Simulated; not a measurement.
# NaC4: a trial structure relaxed, part 4 of 4

Where does this trial cell of NaC4 go when cell and atoms are let free?

DFT PBE, scalar-relativistic, plane waves, PAW. The steps go on from the part before.

## (7) Variant: mp_grid.shift [0.5, 0.5, 0.5]

The input, input.yaml:

```yaml
crystal:
  lattice:
    - [4.3676945314, 0.0, 0.0]
    - [-2.1838472657, 3.7825344201, 0.0]
    - [0.0, 0.0, 8.7356361937]
  atoms:
    - { symbol: Na, position: [0.0, 0.0, 0.0] }
    - { symbol: Na, position: [0.3333333333, 0.6666666667, 0.5] }
    - { symbol: Na, position: [0.6666666667, 0.3333333333, 0.5] }
    - { symbol: C, position: [0.3333333333, 0.6666666667, 0.1671743082] }
    - { symbol: C, position: [0.3333333333, 0.6666666667, 0.8328256918] }
    - { symbol: C, position: [0.6666666667, 0.3333333333, 0.8328256918] }
    - { symbol: C, position: [0.6666666667, 0.3333333333, 0.1671743082] }
    - { symbol: C, position: [0.6253201865, 0.0, 0.7506089074] }
    - { symbol: C, position: [0.0, 0.6253201865, 0.7506089074] }
    - { symbol: C, position: [0.3746798135, 0.3746798135, 0.7506089074] }
    - { symbol: C, position: [0.0, 0.3746798135, 0.2493910926] }
    - { symbol: C, position: [0.3746798135, 0.0, 0.2493910926] }
    - { symbol: C, position: [0.6253201865, 0.6253201865, 0.2493910926] }
    - { symbol: C, position: [0.3333333333, 0.6666666667, 0.0] }
    - { symbol: C, position: [0.6666666667, 0.3333333333, 0.0] }
basis:
  ecutwfc: 420
kpoints:
  mp_grid: { grid: [12, 12, 4], shift: [0.5, 0.5, 0.5] }
hamiltonian:
  xc: pbe
scf:
  occupations: { method: gaussian, width: 0.1 }
output:
  forces: true
  eigenvalues: true
  stress: true
```

Started as:

```console
$ dft run input.yaml --threads 1 --pin off --max-ram 2560MiB --backend cpu --events-out ev --progress --plain --runs-dir out
```

Output (excerpt; [...] marks lines left out):

```text
Warning: crystal.symmetry: narrowed to the stabiliser of the k-point mesh — unitary ops 12 → 4; excluded 8 operations that carry a point of the 12×12×4 mesh (shift [0.5, 0.5, 0.5]) off the mesh (the run samples exactly the mesh kpoints.mp_grid names, as under crystal.symmetry.detect: [...]
Warning: RAYON_NUM_THREADS=1 ignored (pool sized by the plan → 1); use --threads N
[...]
Pseudopotentials: kind: paw
Pseudopotential: Na, paw, valence charge 9, recommended cutoff 420 eV (normal), Na.paw
Pseudopotential: C, paw, valence charge 4, recommended cutoff 420 eV (normal), C.paw
Functional definition: PBE
[...]
  atom   2  Na     0.00009825    -0.00005673    -0.00000000
  atom   3  Na    -0.00009825     0.00005673     0.00000000
  atom   4  C     -0.00068347     0.00270263    -0.00403746
  atom   5  C     -0.00268229    -0.00075941     0.00403746
  atom   6  C      0.00068347    -0.00270263     0.00403746
  atom   7  C      0.00268229     0.00075941    -0.00403746
  atom   8  C     -0.00043430     0.00061950    -0.00652417
[...]
--- Stress (GPa, compression-positive) ---
       -0.052666       0.036405       0.002792
        0.036405      -0.010629       0.004836
        0.002792       0.004836      -0.017290
  P = ⅓ Tr σ = -0.0269 GPa (-0.269 kbar)
--- Band table (eV; the first three rows and the last of 156) ---
[...]
```

Wall time 2.6 min (1 thread of Arm Neoverse N1, shared host); peak memory 0.93 GiB.

```tsv
run	ending	energy change	pressure (GPa)	gap (eV)	force (eV/Å)	cycles	time
step 6	converged	0	0.0	0.00	0.01	-	6.8 min
variant	converged	-0.2 meV/atom	0.0	0.00	0.01	9	2.6 min
```

Changing the k-point mesh hardly moves the energy: -0.2 meV/atom.

## (8) Outcome

What follows sums up all 4 parts. Changes of volume or cell count from the first structure of part 1.

| quantity | value |
| --- | --- |
| symmetry at the end (tolerance 0.05 Å) | space group P-31m (No. 162) |
| conventional cell | a = 4.368 Å, b = 4.368 Å, c = 8.736 Å, α = 90.00°, β = 90.00°, γ = 120.00° |
| volume | 9.62 Å³/atom |
| energy over the elements | +1.65 eV/atom |
| gap on the mesh | none (metal) |

**Reading.** The space group P-31m (No. 162) is kept, and the volume per atom shrinks by 36.0 % from the first guess. With a positive formation energy it can't be a ground state. No finished test with a distortion of lower symmetry is shown, so the end may be a saddle point. Other magnetic orders were not searched.
